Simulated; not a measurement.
# NbCd3: a trial structure relaxed

Aim: relax NbCd3 from this start, BiF3 (D0_3) type (Fm-3m, No. 225), and see where it ends.

Computed with an electronic-structure code (DFT PBE, scalar-relativistic, plane waves, PAW, unless a step's input says otherwise).

**1. The system as given**

The structure is cubic, space group Fm-3m (No. 225). The conventional cell has a = 6.843 Å, b = 6.843 Å, c = 6.843 Å, α = 90.00°, β = 90.00°, γ = 90.00°. Nb (site symmetry m-3m) is surrounded by 8 Cd at 2.96 Å. Cd (site symmetry m-3m) is surrounded by 8 Cd at 2.96 Å. Around Cd (site symmetry -43m) lie 4 Nb at 2.96 Å and 4 Cd at 2.96 Å.

Coordinates:

```xyz
4
Lattice="0.0000 3.4217 3.4217 3.4217 0.0000 3.4217 3.4217 3.4217 0.0000" Properties=species:S:1:pos:R:3 pbc="T T T"
Nb    0.0000    0.0000    0.0000
Cd    3.4217    3.4217    3.4217
Cd    1.7108    1.7108    1.7108
Cd    5.1325    5.1325    5.1325
```

This is candidate A: BiF3 (D0_3) type (Fm-3m, No. 225).

**2. Quick check of gap, pressure and forces (candidate A)**

Input file input.yaml:

```yaml
crystal:
  lattice:
    - [0.0, 3.4216730665, 3.4216730665]
    - [3.4216730665, 0.0, 3.4216730665]
    - [3.4216730665, 3.4216730665, 0.0]
  atoms:
    - { symbol: Nb, position: [0.0, 0.0, 0.0] }
    - { symbol: Cd, position: [0.5, 0.5, 0.5] }
    - { symbol: Cd, position: [0.25, 0.25, 0.25] }
    - { symbol: Cd, position: [0.75, 0.75, 0.75] }
basis:
  ecutwfc: 420
kpoints:
  mp_grid: { grid: [4, 4, 4] }
hamiltonian:
  xc: pbe
scf:
  occupations: { method: gaussian, width: 0.1 }
  lower_state_search: "off"
output:
  forces: true
  stress: true
  eigenvalues: true
```

Run with:

```console
> dft run input.yaml --threads 1 --pin off --max-ram 2560MiB --backend cpu --events-out ev --progress --plain --runs-dir out
```

Standard output, cut to the lines that bear on the results:

```text
[...]
SCF converged after 6 iterations
Free energy (F): -29313.970116 eV
[...]
E sigma→0 (E₀):  -29313.954280 eV
Entropy (-TS):   -0.031672 eV (-7.918 meV/atom)
Fermi energy:    16.223901 eV
[...]
--- Forces (eV/Å), atoms counted from 1 ---
  atom   1  Nb    -0.00000000     0.00000000    -0.00000000
  atom   2  Cd     0.00000000    -0.00000000    -0.00000000
  atom   3  Cd     0.00000000    -0.00000000    -0.00000000
  atom   4  Cd     0.00000000     0.00000000     0.00000000
[...]
--- Stress (GPa, compression-positive) ---
        1.319651       0.000000      -0.000000
       -0.000000       1.319651       0.000000
       -0.000000       0.000000       1.319651
  P = ⅓ Tr σ = 1.3197 GPa (13.197 kbar)
--- Band table (eV; the first three rows and the last of 8) ---
[...]
```

It took 0.94 s on 1 thread of Intel Xeon 6975P-C (Granite Rapids), shared host; peak memory 0.39 GiB.

Read-out: pressure 1.3 GPa, largest force 0.00 eV/Å, gap on this mesh none (metal). The gap decides the next run's mesh: 12×12×12 points.

**3. Relaxing cell and atoms (candidate A)**

Edit input.yaml of step 2 so:

```diff
@@ -13,3 +13,3 @@
 kpoints:
-  mp_grid: { grid: [4, 4, 4] }
+  mp_grid: { grid: [12, 12, 12] }
 hamiltonian:
@@ -18,3 +18,2 @@
   occupations: { method: gaussian, width: 0.1 }
-  lower_state_search: "off"
 output:
@@ -23 +22,6 @@
   eigenvalues: true
+relax:
+  adjacent_minimum: "off"
+  f_tol: 0.01
+  max_steps: 80
+  cell: { stress_tol: 0.05 }
```

Run with:

```console
> dft run input.yaml --threads 1 --pin off --max-ram 2560MiB --backend cpu --events-out ev --progress --plain --runs-dir out
```

Standard output:

```text
Warning: RAYON_NUM_THREADS=1 ignored (pool sized by the plan → 1); use --threads N
Engine: dft, x86_64-unknown-linux-gnu
Pseudopotentials: kind: paw
Pseudopotential: Nb, paw, valence charge 13, recommended cutoff 420 eV (normal), Nb.paw
Pseudopotential: Cd, paw, valence charge 20, recommended cutoff 420 eV (normal), Cd.paw
Functional definition: PBE
  parameter kappa = 0.804
  parameter beta = 0.06672455060314922
  exchange = pbe_x(kappa = kappa, mu = beta*pi^2/3)
  correlation = pbe_c(beta = beta)
Crystal: 4 atoms, lattice volume = 80.121 Å³
Basis set: ecut = 420 eV, 1471 PW (Γ), exchange–correlation on 72×72×72 points (8 copies of the dense FFT grid, shifted against one another)
Bands: 44, of which v1, the nominal top of the filled ones, is band 37 counted from 1 (36 counted from 0)
Symmetry: 48 space group operations
Space group: Fm-3m (ITA 225), of the structure as read, at distance tolerance 4.3e-5 Å
k-points: 72 of 1728
Non-local potential: Nb, projectors of the file, l = 0: 3, l = 1: 2, l = 2: 2, l = 3: 1
Non-local potential: Cd, projectors of the file, l = 0: 3, l = 1: 2, l = 2: 2, l = 3: 1
PAW form: soft (Blöchl's): semilocal exchange-correlation on the pseudo side does not see the compensation charge
PAW one-centre angular grid: Nb, 590 points (default); XC on 64 Gauss nodes
PAW one-centre angular grid: Cd, 590 points (default); XC on 64 Gauss nodes
Initial density: superposition of atomic densities (neutral atoms: chi_scale 0, normalization atom), corrected by the library's trained network
Initial wavefunctions: pseudopotential atomic-orbital guess
Functional: x = pbe(κ = 0.804, μ = 0.2195149727645171), c = pbe(β = 0.06672455060314922)
SCF iter   1: F=—  HF=-29314.013161 eV  |F-HF|=—  |Δ(HF+E_count)|=         —  Δρ=3.81e-3  dr2=8.23e-3  ethr=1.77e-3  ⟨swp⟩=6.1  Hψ=10554  notcnv=0
preconditioner: auto → Kerker (q_TF=auto, 2.686 Å⁻¹)  [metal: Δε(μ)=0.001 eV  Ē_g=10.451 eV  σ=0.100 eV  W_gap=0.01  n_scr=26 (ndim 8)  ℏωp=26.6 eV  f_vac=0.000  D(μ)=6.31/eV (n_scr^D=64)]
SCF iter   2: F=—  HF=-29314.014290 eV  |F-HF|=—  |Δ(HF+E_count)|=   1.13e-3  Δρ=2.30e-3  dr2=3.05e-3  ethr=1.13e-5  ⟨swp⟩=2.0  Hψ=4171  notcnv=0  defer=1
SCF iter   3: F=—  HF=-29314.014016 eV  |F-HF|=—  |Δ(HF+E_count)|=   2.74e-4  Δρ=4.76e-4  dr2=3.03e-4  ethr=4.17e-6  ⟨swp⟩=2.0  Hψ=3294  notcnv=0  defer=1
SCF iter   4: F=—  HF=-29314.013979 eV  |F-HF|=—  |Δ(HF+E_count)|=   3.75e-5  Δρ=1.60e-4  dr2=1.77e-5  ethr=4.15e-7  ⟨swp⟩=2.0  Hψ=3608  notcnv=0  defer=1
SCF iter   5: F=—  HF=-29314.014002 eV  |F-HF|=—  |Δ(HF+E_count)|=   2.35e-5  Δρ=4.34e-5  dr2=1.34e-6  ethr=2.42e-8  ⟨swp⟩=2.1  Hψ=4030  notcnv=0  defer=1
SCF iter   6: F=—  HF=-29314.014002 eV  |F-HF|=—  |Δ(HF+E_count)|=   2.14e-7  Δρ=1.48e-5  dr2=1.54e-7  ethr=1.84e-9  ⟨swp⟩=2.1  Hψ=5151  notcnv=0  defer=1
SCF iter   7: F=-29314.014002 eV  HF=-29314.014002 eV  |F-HF|=6.81e-9  |Δ(HF+E_count)|=   8.66e-9  Δρ=3.82e-6  dr2=1.31e-8  ethr=1.37e-10  ⟨swp⟩=7.6  Hψ=10642  notcnv=0
SCF 1 converged in 7 iterations: F = -29314.014002 eV  dr2 = 1.31e-8
relax step   1: F+E_penalty+E_count = -29314.01400207 eV  Δ(F+E_penalty+E_count) = +0.000e0 eV  max|allowed force component| = 6.939e-18 eV/Å  Δτ_max = 0.0000 Å  P = +1.302 GPa  Ω = 80.121 Å³  (7 SCF iters, dr2 threshold 1.00e-7 eV, accepted)
Crystal: 4 atoms, lattice volume = 82.592 Å³
Basis set: ecut = 420 eV, 1639 PW (Γ), exchange–correlation on 72×72×72 points (8 copies of the dense FFT grid, shifted against one another)
Initial density: handed on by an earlier stage of this run
Initial wavefunctions: those handed on with the density
iter 1 solved again at ethr=1.00e-5 eV; its pass at ethr=3.10e-3 eV (dr2=7.33e-3 eV) is discarded
SCF iter   1: F=—  HF=-29314.014158 eV  |F-HF|=—  |Δ(HF+E_count)|=         —  Δρ=2.29e-3  dr2=7.61e-3  ethr=1.00e-5  ⟨swp⟩=1.0  Hψ=13322  notcnv=0  defer=1
preconditioner: auto → Kerker (q_TF=auto, 2.673 Å⁻¹)  [metal: Δε(μ)=0.010 eV  Ē_g=10.319 eV  σ=0.100 eV  W_gap=0.05  n_scr=26 (ndim 8)  ℏωp=26.2 eV  f_vac=0.000  D(μ)=6.28/eV (n_scr^D=64)]
SCF iter   2: F=—  HF=-29314.012632 eV  |F-HF|=—  |Δ(HF+E_count)|=   1.53e-3  Δρ=7.87e-4  dr2=8.25e-4  ethr=1.00e-5  ⟨swp⟩=2.6  Hψ=4528  notcnv=0
SCF iter   3: F=—  HF=-29314.012413 eV  |F-HF|=—  |Δ(HF+E_count)|=   2.19e-4  Δρ=3.95e-4  dr2=1.42e-4  ethr=1.13e-6  ⟨swp⟩=2.3  Hψ=4374  notcnv=0
SCF iter   4: F=—  HF=-29314.012399 eV  |F-HF|=—  |Δ(HF+E_count)|=   1.42e-5  Δρ=7.58e-5  dr2=3.84e-6  ethr=1.95e-7  ⟨swp⟩=2.1  Hψ=4666  notcnv=0
SCF iter   5: F=-29314.012399 eV  HF=-29314.012399 eV  |F-HF|=3.39e-8  |Δ(HF+E_count)|=   1.35e-8  Δρ=1.30e-5  dr2=1.45e-7  ethr=5.48e-10  ⟨swp⟩=5.4  Hψ=11123  notcnv=0
SCF 2 converged in 5 iterations: F = -29314.012399 eV  dr2 = 1.45e-7
relax step   2: F+E_penalty+E_count = -29314.01239905 eV  Δ(F+E_penalty+E_count) = +1.603e-3 eV  max|allowed force component| = 6.187e-17 eV/Å  Δτ_max = 0.0000 Å  P = -1.312 GPa  Ω = 82.592 Å³  energy of the carried Pulay correction = -9.004e-4 eV  (5 SCF iters, dr2 threshold 4.00e-7 eV, rejected (line search))
Crystal: 4 atoms, lattice volume = 81.333 Å³
iter 1 solved again at ethr=2.41e-6 eV; its pass at ethr=3.10e-3 eV (dr2=1.76e-3 eV) is discarded
SCF iter   1: F=—  HF=-29314.018650 eV  |F-HF|=—  |Δ(HF+E_count)|=         —  Δρ=1.13e-3  dr2=1.78e-3  ethr=2.41e-6  ⟨swp⟩=2.0  Hψ=13302  notcnv=0
preconditioner: auto → Kerker (q_TF=auto, 2.680 Å⁻¹)  [metal: Δε(μ)=0.002 eV  Ē_g=10.342 eV  σ=0.100 eV  W_gap=0.01  n_scr=26 (ndim 8)  ℏωp=26.4 eV  f_vac=0.000  D(μ)=6.39/eV (n_scr^D=64)]
SCF iter   2: F=—  HF=-29314.018284 eV  |F-HF|=—  |Δ(HF+E_count)|=   3.67e-4  Δρ=3.89e-4  dr2=1.93e-4  ethr=2.41e-6  ⟨swp⟩=2.6  Hψ=4658  notcnv=0
SCF iter   3: F=—  HF=-29314.018233 eV  |F-HF|=—  |Δ(HF+E_count)|=   5.08e-5  Δρ=1.94e-4  dr2=3.31e-5  ethr=2.64e-7  ⟨swp⟩=2.3  Hψ=4415  notcnv=0
SCF iter   4: F=—  HF=-29314.018230 eV  |F-HF|=—  |Δ(HF+E_count)|=   3.33e-6  Δρ=3.91e-5  dr2=9.10e-7  ethr=4.53e-8  ⟨swp⟩=2.2  Hψ=4723  notcnv=0
SCF iter   5: F=—  HF=-29314.018250 eV  |F-HF|=—  |Δ(HF+E_count)|=   1.99e-5  Δρ=7.99e-6  dr2=4.49e-8  ethr=1.25e-9  ⟨swp⟩=3.0  Hψ=5912  notcnv=0
SCF iter   6: F=—  HF=-29314.018250 eV  |F-HF|=—  |Δ(HF+E_count)|=  3.67e-10  Δρ=2.49e-6  dr2=6.77e-9  ethr=6.15e-11  ⟨swp⟩=2.2  Hψ=5175  notcnv=0
SCF iter   7: F=—  HF=-29314.018250 eV  |F-HF|=—  |Δ(HF+E_count)|=   1.48e-9  Δρ=6.85e-7  dr2=3.78e-10  ethr=9.27e-12  ⟨swp⟩=2.0  Hψ=4407  notcnv=0
SCF iter   8: F=-29314.018250 eV  HF=-29314.018250 eV  |F-HF|=7.28e-12  |Δ(HF+E_count)|=  7.28e-12  Δρ=1.83e-7  dr2=2.75e-11  ethr=1.00e-12  ⟨swp⟩=4.1  Hψ=9458  notcnv=0
SCF 3 converged in 8 iterations: F = -29314.018250 eV  dr2 = 2.75e-11
relax step   3: F+E_penalty+E_count = -29314.01824962 eV  Δ(F+E_penalty+E_count) = -4.248e-3 eV  max|allowed force component| = 4.221e-17 eV/Å  Δτ_max = 0.0000 Å  P = -0.041 GPa  Ω = 81.333 Å³  energy of the carried Pulay correction = -4.450e-4 eV  (8 SCF iters, accepted)
Initial wavefunctions: pseudopotential atomic-orbital guess (no wavefunctions were taken with the density)
iter 1 solved again at ethr=1.70e-8 eV; its pass at ethr=3.10e-3 eV (dr2=1.24e-5 eV) is discarded
SCF iter   1: F=—  HF=-29314.018696 eV  |F-HF|=—  |Δ(HF+E_count)|=         —  Δρ=4.41e-5  dr2=2.42e-7  ethr=1.70e-8  ⟨swp⟩=3.7  Hψ=18706  notcnv=0
preconditioner: auto → Kerker (q_TF=auto, 2.680 Å⁻¹)  [metal: Δε(μ)=0.004 eV  Ē_g=10.363 eV  σ=0.100 eV  W_gap=0.02  n_scr=26 (ndim 8)  ℏωp=26.4 eV  f_vac=0.000  D(μ)=6.33/eV (n_scr^D=64)]
SCF iter   2: F=—  HF=-29314.018704 eV  |F-HF|=—  |Δ(HF+E_count)|=   8.24e-6  Δρ=2.16e-5  dr2=6.60e-8  ethr=3.32e-10  ⟨swp⟩=2.0  Hψ=5383  notcnv=0
SCF iter   3: F=—  HF=-29314.018704 eV  |F-HF|=—  |Δ(HF+E_count)|=   2.09e-7  Δρ=5.69e-6  dr2=6.06e-9  ethr=9.05e-11  ⟨swp⟩=3.0  Hψ=5437  notcnv=0
SCF iter   4: F=—  HF=-29314.018704 eV  |F-HF|=—  |Δ(HF+E_count)|=   9.36e-9  Δρ=5.31e-7  dr2=1.05e-10  ethr=8.31e-12  ⟨swp⟩=2.0  Hψ=4620  notcnv=0
SCF iter   5: F=-29314.018704 eV  HF=-29314.018704 eV  |F-HF|=3.64e-12  |Δ(HF+E_count)|=  6.91e-11  Δρ=1.79e-7  dr2=1.18e-11  ethr=1.00e-12  ⟨swp⟩=4.1  Hψ=9239  notcnv=0
SCF 4 converged in 5 iterations: F = -29314.018704 eV  dr2 = 1.18e-11
relax step   4: F+E_penalty+E_count = -29314.01870446 eV  Δ(F+E_penalty+E_count) = -4.548e-4 eV  max|allowed force component| = 5.262e-17 eV/Å  Δτ_max = 0.0000 Å  P = -0.044 GPa  Ω = 81.333 Å³  stress off target by 4.36e-2 GPa  SCF on the basis re-selected at this cell (its energy is not comparable with the rows above)  (5 SCF iters)
basis re-selected at this cell: Δ(F+E_penalty+E_count) = -4.548e-4 eV, ΔP = -0.003 GPa vs the last step (what re-selecting the basis moved, of the pressure what is left beyond the Pulay correction that the steps carried, after the strain that the cell walked since its last selection, with what the two solves' SCF thresholds leave and, on support functions, any second-order correction that the steps lacked; it is no measure of the basis error at this ecutwfc). This SCF's stress stands 4.36e-2 GPa from its target on what of the cell is left free (relax.cell.stress_tol is 5.00e-2 GPa) and its largest allowed force component is 5.26e-17 eV/Å (relax.f_tol is 1.00e-2 eV/Å): within both
SCF converged after 5 iterations
Free energy (F): -29314.018704 eV
Harris-Foulkes:  -29314.018704 eV  (|F-HF|=3.64e-12)
Internal energy: -29313.987046 eV  (E = F + TS)
E sigma→0 (E₀):  -29314.002875 eV
Entropy (-TS):   -0.031659 eV (-7.915 meV/atom)
Fermi energy:    15.938198 eV
--- Per-component energies (eV) ---
  E_band       = -1211.643003
  E_kinetic    = 1905.555229
  E_local      = -9502.878933  (includes V_loc(G=0)·N_el)
  E_nonlocal   = 217.221617
  E_hartree    = 4382.608352
  E_xc         = -706.164110
  E_vxc        = -878.634833  (∫ρ·V_xc dr)
  E_paw        = -15317.552595  (= ΣΔE_a)
  E_vpaw       = -1718.122952  (= ΣTr[D̂ρ^β])
  E_aug_tail   = 0.000050  (compensation charges beyond the density's cutoff)
  E_ewald      = -10292.776654
  E_smearing   = -0.031659  (= −TS)
  E_closure    = 0.000000  (closes the sum)
  Σ components = -29314.018704   (vs F -29314.018704, Δ=0.00e0)
--- Forces (eV/Å), atoms counted from 1 ---
  atom   1  Nb    -0.00000000     0.00000000     0.00000000
  atom   2  Cd     0.00000000    -0.00000000     0.00000000
  atom   3  Cd    -0.00000000     0.00000000     0.00000000
  atom   4  Cd     0.00000000    -0.00000000    -0.00000000
  max |Σ_I F_I| component: 9.25e-18 eV/Å
--- Stress (GPa, compression-positive) ---
       -0.043557      -0.000000      -0.000000
        0.000000      -0.043557      -0.000000
       -0.000000       0.000000      -0.043557
  P = ⅓ Tr σ = -0.0436 GPa (-0.436 kbar)
--- Band table (eV; the first three rows and the last of 72) ---
  k-point 0: bands = ["-87.2479", "-87.0741", "-87.0737", "-48.2967", "-48.2967", "-48.2967", "-48.1206", "-48.1206", "-48.1206", "-48.1152", "-48.1152", "-48.1152", "-39.4443", "-15.5259", "-15.5259", "-15.5259", "6.2099", "6.2099", "6.5435", "6.5435", "6.5435", "6.7162", "6.7162", "6.7162", "7.1509", "7.2993", "7.2993", "7.3599", "7.3599", "7.3599", "7.4544", "7.4544", "14.3951", "14.3951", "14.3951", "16.1383", "16.1383", "17.2211", "18.7335", "18.7335", "18.7335", "19.3041", "21.0818", "21.0818"]
  k-point 1: bands = ["-87.2479", "-87.0741", "-87.0737", "-48.2967", "-48.2967", "-48.2967", "-48.1205", "-48.1205", "-48.1204", "-48.1154", "-48.1153", "-48.1153", "-39.4443", "-15.5263", "-15.5259", "-15.5259", "6.2288", "6.2288", "6.5043", "6.5255", "6.5255", "6.7332", "6.7332", "6.7586", "7.2312", "7.2945", "7.2945", "7.3423", "7.3423", "7.3476", "7.4626", "7.4626", "14.1198", "14.4110", "14.4110", "16.0385", "16.0385", "17.4511", "18.1005", "18.8861", "18.8861", "19.9655", "20.4087", "20.7719"]
  k-point 2: bands = ["-87.2479", "-87.0741", "-87.0737", "-48.2968", "-48.2968", "-48.2966", "-48.1203", "-48.1203", "-48.1200", "-48.1160", "-48.1155", "-48.1155", "-39.4442", "-15.5272", "-15.5261", "-15.5261", "6.2827", "6.2827", "6.4389", "6.4873", "6.4873", "6.7701", "6.7701", "6.8330", "7.2624", "7.2624", "7.2970", "7.3186", "7.3186", "7.4761", "7.4761", "7.4871", "13.4669", "14.4377", "14.4377", "15.8438", "15.8438", "17.3221", "17.9672", "19.2312", "19.2312", "19.4503", "20.2356", "20.2356"]
  k-point 71: bands = ["-87.2479", "-87.0739", "-87.0739", "-48.2975", "-48.2966", "-48.2966", "-48.1212", "-48.1194", "-48.1176", "-48.1176", "-48.1158", "-48.1158", "-39.4439", "-15.5293", "-15.5293", "-15.5272", "6.3481", "6.3481", "6.4022", "6.4316", "6.5554", "6.8318", "6.8318", "6.9576", "7.0265", "7.1616", "7.1616", "7.1717", "7.3956", "7.3956", "7.5968", "11.2571", "11.6477", "11.6477", "12.7000", "15.6599", "15.6599", "16.0471", "16.1574", "17.0521", "20.3530", "21.1494", "21.1494", "21.9136"]
--- Relaxed structure (3 steps of the walk, 2 accepted, 1 SCFs on fresh bases) ---
  F+E_penalty+E_count = -29314.01870446 eV   max|allowed force component| = 5.262e-17 eV/Å   (the final SCF, on the basis selected at the relaxed cell)
  cell:  # Å, volume = 81.3326 Å³
    - [1.2738430082238976e-35, 3.438836198352348, 3.438836198352348]
    - [3.438836198352348, 0.0, 3.438836198352348]
    - [3.438836198352348, 3.438836198352348, -1.2738430082238976e-35]
  atoms:
    - { symbol: Nb, position: [-3.91181801452892e-36, 1.4199807781076876e-36, 3.014023716112446e-36] }
    - { symbol: Cd, position: [0.49999999999999994, 0.49999999999999994, 0.49999999999999994] }
    - { symbol: Cd, position: [0.24999999999999997, 0.24999999999999997, 0.24999999999999997] }
    - { symbol: Cd, position: [0.7499999999999998, 0.7499999999999998, 0.7499999999999998] }
```

It took 24 s on 1 thread of Intel Xeon 6975P-C (Granite Rapids), shared host; peak memory 0.55 GiB.

Step by step:

| step | E - E(step 1) (eV/cell) | largest force component (eV/Å) | pressure (GPa) | volume (Å³) |
| --- | --- | --- | --- | --- |
| 1 | 0.0000 | 0.0000 | 1.30 | 80.12 |
| 2 | 0.0016 | 0.0000 | -1.31 | 82.59 |
| 3 | -0.0042 | 0.0000 | -0.04 | 81.33 |
| 4 | -0.0047 | 0.0000 | -0.04 | 81.33 |

Step 1 is the start. Step 4 repeats the geometry before it on a plane-wave basis chosen anew for that cell, so its energy need not be comparable with the rows above. Step 2 was tried and not accepted.

Lengths and angles in the start's conventional setting:

|  | before | after | change |
| --- | --- | --- | --- |
| a (Å) | 6.843 | 6.878 | +0.5 % |
| b (Å) | 6.843 | 6.878 | +0.5 % |
| c (Å) | 6.843 | 6.878 | +0.5 % |
| volume (Å³/atom) | 20.03 | 20.33 | +1.5 % |
| shortest distance (Å) | 2.963 | 2.978 | +0.5 % |
| space group (0.01 Å) | Fm-3m | Fm-3m | same |

Forces and stress were held to the start's 48 operations: a distortion of lower symmetry was not tested.

**4. Changed: mp_grid.shift [0.5, 0.5, 0.5]**

Input file input.yaml:

```yaml
crystal:
  lattice:
    - [0.0, 3.4388361984, 3.4388361984]
    - [3.4388361984, 0.0, 3.4388361984]
    - [3.4388361984, 3.4388361984, 0.0]
  atoms:
    - { symbol: Nb, position: [0.0, 0.0, 0.0] }
    - { symbol: Cd, position: [0.5, 0.5, 0.5] }
    - { symbol: Cd, position: [0.25, 0.25, 0.25] }
    - { symbol: Cd, position: [0.75, 0.75, 0.75] }
basis:
  ecutwfc: 420
kpoints:
  mp_grid: { grid: [12, 12, 12], shift: [0.5, 0.5, 0.5] }
hamiltonian:
  xc: pbe
scf:
  occupations: { method: gaussian, width: 0.1 }
output:
  forces: true
  eigenvalues: true
  stress: true
```

Run with:

```console
> dft run input.yaml --threads 1 --pin off --max-ram 2560MiB --backend cpu --events-out ev --progress --plain --runs-dir out
```

Standard output, cut to the lines that bear on the results:

```text
Warning: crystal.symmetry: narrowed to the stabiliser of the k-point mesh — unitary ops 48 → 12; excluded 36 operations that carry a point of the 12×12×12 mesh (shift [0.5, 0.5, 0.5]) off the mesh (the run samples exactly the mesh kpoints.mp_grid names, as under crystal.symmetry.detect: [...]
Warning: RAYON_NUM_THREADS=1 ignored (pool sized by the plan → 1); use --threads N
[...]
[... 3 set-up lines as earlier in the session ...]
[...]
Free energy (F): -29314.019038 eV
[...]
E sigma→0 (E₀):  -29314.003216 eV
Entropy (-TS):   -0.031644 eV (-7.911 meV/atom)
Fermi energy:    15.942551 eV
[...]
--- Forces (eV/Å), atoms counted from 1 ---
  atom   1  Nb    -0.00000000     0.00000000    -0.00000000
  atom   2  Cd     0.00000000    -0.00000000     0.00000000
  atom   3  Cd     0.00303365     0.00303365     0.00303365
  atom   4  Cd    -0.00303365    -0.00303365    -0.00303365
[...]
--- Stress (GPa, compression-positive) ---
       -0.057607      -0.026848      -0.026848
       -0.026848      -0.057607      -0.026848
       -0.026848      -0.026848      -0.057607
  P = ⅓ Tr σ = -0.0576 GPa (-0.576 kbar)
--- Band table (eV; the first three rows and the last of 182) ---
[...]
```

Wall time 13 s (1 thread of Intel Xeon 6975P-C (Granite Rapids), shared host); peak memory 0.72 GiB.

```tsv
run	ending	energy change	pressure (GPa)	gap (eV)	force (eV/Å)	cycles	time
step 3	converged	0	0.0	0.00	0.00	-	24 s
variant	converged	-0.1 meV/atom	-0.1	0.00	0.01	7	13 s
```

Changing the k-point mesh hardly moves the energy: -0.1 meV/atom.

**5. Reference for the rattle test (candidate A)**

Input file input.yaml:

```yaml
crystal:
  lattice:
    - [-3.4388361984, 0.0, -3.4388361984]
    - [-3.4388361984, -3.4388361984, 0.0]
    - [-6.8776723967, 3.4388361984, 3.4388361984]
  atoms:
    - { symbol: Nb, position: [0.5, 0.5, 0.5] }
    - { symbol: Nb, position: [1.0, 1.0, 0.0] }
    - { symbol: Cd, position: [0.25, 0.25, 0.25] }
    - { symbol: Cd, position: [0.75, 0.75, 0.75] }
    - { symbol: Cd, position: [0.625, 0.625, 0.125] }
    - { symbol: Cd, position: [0.125, 0.125, 0.625] }
    - { symbol: Cd, position: [0.875, 0.875, 0.375] }
    - { symbol: Cd, position: [0.375, 0.375, 0.875] }
basis:
  ecutwfc: 420
kpoints:
  mp_grid: { grid: [6, 6, 6] }
hamiltonian:
  xc: pbe
scf:
  occupations: { method: gaussian, width: 0.1 }
output:
  forces: true
  stress: true
  eigenvalues: true
```

Run with:

```console
> dft run input.yaml --threads 1 --pin off --max-ram 2560MiB --backend cpu --events-out ev --progress --plain --runs-dir out
```

Standard output, cut to the lines that bear on the results:

```text
[...]
SCF converged after 7 iterations
Free energy (F): -58628.025272 eV
[...]
E sigma→0 (E₀):  -58627.993425 eV
Entropy (-TS):   -0.063695 eV (-7.962 meV/atom)
Fermi energy:    15.928981 eV
[...]
--- Forces (eV/Å), atoms counted from 1 ---
  atom   1  Nb    -0.00000000     0.00000000    -0.00000000
  atom   2  Nb     0.00000000    -0.00000000    -0.00000000
  atom   3  Cd     0.00000000    -0.00000000    -0.00000000
[...]
  atom   5  Cd     0.00529904    -0.00529904    -0.00529904
  atom   6  Cd     0.00529904    -0.00529904    -0.00529904
  atom   7  Cd    -0.00529904     0.00529904     0.00529904
  atom   8  Cd    -0.00529904     0.00529904     0.00529904
[...]
--- Stress (GPa, compression-positive) ---
       -0.024392       0.015115       0.015115
        0.015115      -0.024392      -0.015115
        0.015115      -0.015115      -0.024392
  P = ⅓ Tr σ = -0.0244 GPa (-0.244 kbar)
--- Band table (eV; the first three rows and the last of 32) ---
[...]
```

Wall time 10 s (1 thread of Intel Xeon 6975P-C (Granite Rapids), shared host); peak memory 0.68 GiB.

The cell is 2 times the relaxed one, so that distortions of longer period can show.

(Part 1 of 2 ends here.)
